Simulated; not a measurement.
# EuIO (PbFCl type): one cell under locks on the spin (series 3)

Computed with an electronic-structure code (DFT LDA+U (U = 3 eV, J = 0.5 eV on Eu f), plane waves, PAW, unless a step's input says otherwise).

## 1. Starting point

It takes space group P4/nmm (No. 129, tetragonal). The conventional cell has a = 4.363 Å, b = 4.363 Å, c = 7.693 Å, α = 90.00°, β = 90.00°, γ = 90.00°. Eu (site symmetry 4mm) has 4 O at 2.70 Å and 5 I at 3.28 to 3.41 Å as nearest neighbours. Around O (site symmetry -4m2) lie 4 Eu at 2.70 Å. Around I (site symmetry 4mm) lie 5 Eu at 3.28 to 3.41 Å.

Structure file:

```cif
data_structure
_symmetry_space_group_name_H-M 'P 1'
_symmetry_Int_Tables_number 1
_cell_length_a 4.3634
_cell_length_b 4.3634
_cell_length_c 7.6927
_cell_angle_alpha 90.000
_cell_angle_beta 90.000
_cell_angle_gamma 90.000
_cell_volume 146.46
loop_
_atom_site_label
_atom_site_type_symbol
_atom_site_fract_x
_atom_site_fract_y
_atom_site_fract_z
_atom_site_occupancy
Eu1 Eu 0.50000 0.00000 0.20580 1
Eu2 Eu 0.00000 0.50000 0.79420 1
O1 O 0.00000 0.00000 0.00000 1
O2 O 0.50000 0.50000 0.00000 1
I1 I 0.50000 0.00000 0.64970 1
I2 I 0.00000 0.50000 0.35030 1
```

The runs: antiferromagnetic site moments held at first, then free; total moment locked at zero, no site moments, 0.00 μB per cell; antiferromagnetic start, free; site moments held at 0.6 of a nominal size; ferromagnetic start, free, default search.

An earlier series on this cell reached its lowest free state from «ferromagnetic start, free, symmetry kept, no search»; it joins the table at the end.

## 2. Antiferromagnetic site moments held at first, then free

Contents of input.yaml:

```yaml
crystal:
  lattice:
    - [4.36337581, 0.0, 0.0]
    - [0.0, 4.36337581, 0.0]
    - [0.0, 0.0, 7.69270587]
  atoms:
    - { symbol: Eu, position: [0.5, 0.0, 0.2058], spin: 6.49 }
    - { symbol: Eu, position: [0.0, 0.5, 0.7942], spin: -6.49 }
    - { symbol: O, position: [0.0, 0.0, 0.0] }
    - { symbol: O, position: [0.5, 0.5, 0.0] }
    - { symbol: I, position: [0.5, 0.0, 0.6497] }
    - { symbol: I, position: [0.0, 0.5, 0.3503] }
basis:
  ecutwfc: 420
  ecutrho_ratio: 4
kpoints:
  mp_grid: { grid: [4, 4, 3] }
hamiltonian:
  xc: lda
  hubbard:
    sites:
      - { site: 0, l: f, u: 3.0, j: 0.5, starting_ns: [{ spin: up, occupation_matrix: s0up }, { spin: down, occupation_matrix: s0down }] }
      - { site: 1, l: f, u: 3.0, j: 0.5, starting_ns: [{ spin: up, occupation_matrix: s1up }, { spin: down, occupation_matrix: s1down }] }
    occupation_matrices:
      s0up:
        matrix:
          - [0.97, 0.0, 0.0, 0.0, 0.0, 0.0, 0.0]
          - [0.0, 0.97, 0.0, 0.0, 0.0, 0.0, 0.0]
          - [0.0, 0.0, 0.97, 0.0, 0.0, 0.0, 0.0]
          - [0.0, 0.0, 0.0, 0.02, 0.0, 0.0, 0.0]
          - [0.0, 0.0, 0.0, 0.0, 0.97, 0.0, 0.0]
          - [0.0, 0.0, 0.0, 0.0, 0.0, 0.97, 0.0]
          - [0.0, 0.0, 0.0, 0.0, 0.0, 0.0, 0.97]
      s0down:
        matrix:
          - [0.02, 0.0, 0.0, 0.0, 0.0, 0.0, 0.0]
          - [0.0, 0.02, 0.0, 0.0, 0.0, 0.0, 0.0]
          - [0.0, 0.0, 0.02, 0.0, 0.0, 0.0, 0.0]
          - [0.0, 0.0, 0.0, 0.02, 0.0, 0.0, 0.0]
          - [0.0, 0.0, 0.0, 0.0, 0.02, 0.0, 0.0]
          - [0.0, 0.0, 0.0, 0.0, 0.0, 0.02, 0.0]
          - [0.0, 0.0, 0.0, 0.0, 0.0, 0.0, 0.02]
      s1up:
        matrix:
          - [0.02, 0.0, 0.0, 0.0, 0.0, 0.0, 0.0]
          - [0.0, 0.02, 0.0, 0.0, 0.0, 0.0, 0.0]
          - [0.0, 0.0, 0.02, 0.0, 0.0, 0.0, 0.0]
          - [0.0, 0.0, 0.0, 0.02, 0.0, 0.0, 0.0]
          - [0.0, 0.0, 0.0, 0.0, 0.02, 0.0, 0.0]
          - [0.0, 0.0, 0.0, 0.0, 0.0, 0.02, 0.0]
          - [0.0, 0.0, 0.0, 0.0, 0.0, 0.0, 0.02]
      s1down:
        matrix:
          - [0.97, 0.0, 0.0, 0.0, 0.0, 0.0, 0.0]
          - [0.0, 0.97, 0.0, 0.0, 0.0, 0.0, 0.0]
          - [0.0, 0.0, 0.97, 0.0, 0.0, 0.0, 0.0]
          - [0.0, 0.0, 0.0, 0.02, 0.0, 0.0, 0.0]
          - [0.0, 0.0, 0.0, 0.0, 0.97, 0.0, 0.0]
          - [0.0, 0.0, 0.0, 0.0, 0.0, 0.97, 0.0]
          - [0.0, 0.0, 0.0, 0.0, 0.0, 0.0, 0.97]
    ns_hold: { iters: 8 }
scf:
  occupations: { method: gaussian, width: 0.05 }
  lower_state_search: "off"
  max_iter: 150
output:
  forces: true
  stress: true
  eigenvalues: true
  populations: true
  hubbard: { sites: [{ site: 0, l: f }, { site: 1, l: f }] }
magnetization:
  spin_polarized: true
  spin_locking: { lock_spins: true, n_iters: 12 }
```

The typed matrices put 0.97 on the chosen orbitals and 0.02 on the others, and are held for 8 cycles. The lock is temporary (n_iters 12) and is released on the way.

Started as:

```
$ dft run input.yaml --threads 4 --pin off --max-ram 6144MiB --backend cpu --events-out ev --progress --plain --runs-dir out
```

**Question.** How long does this run take on 4 threads of Intel Xeon Platinum 8259CL at 2.50GHz (Skylake/Cascade Lake), shared host, and how much memory does it need?

About 24 s, with a peak of 0.67 GiB.
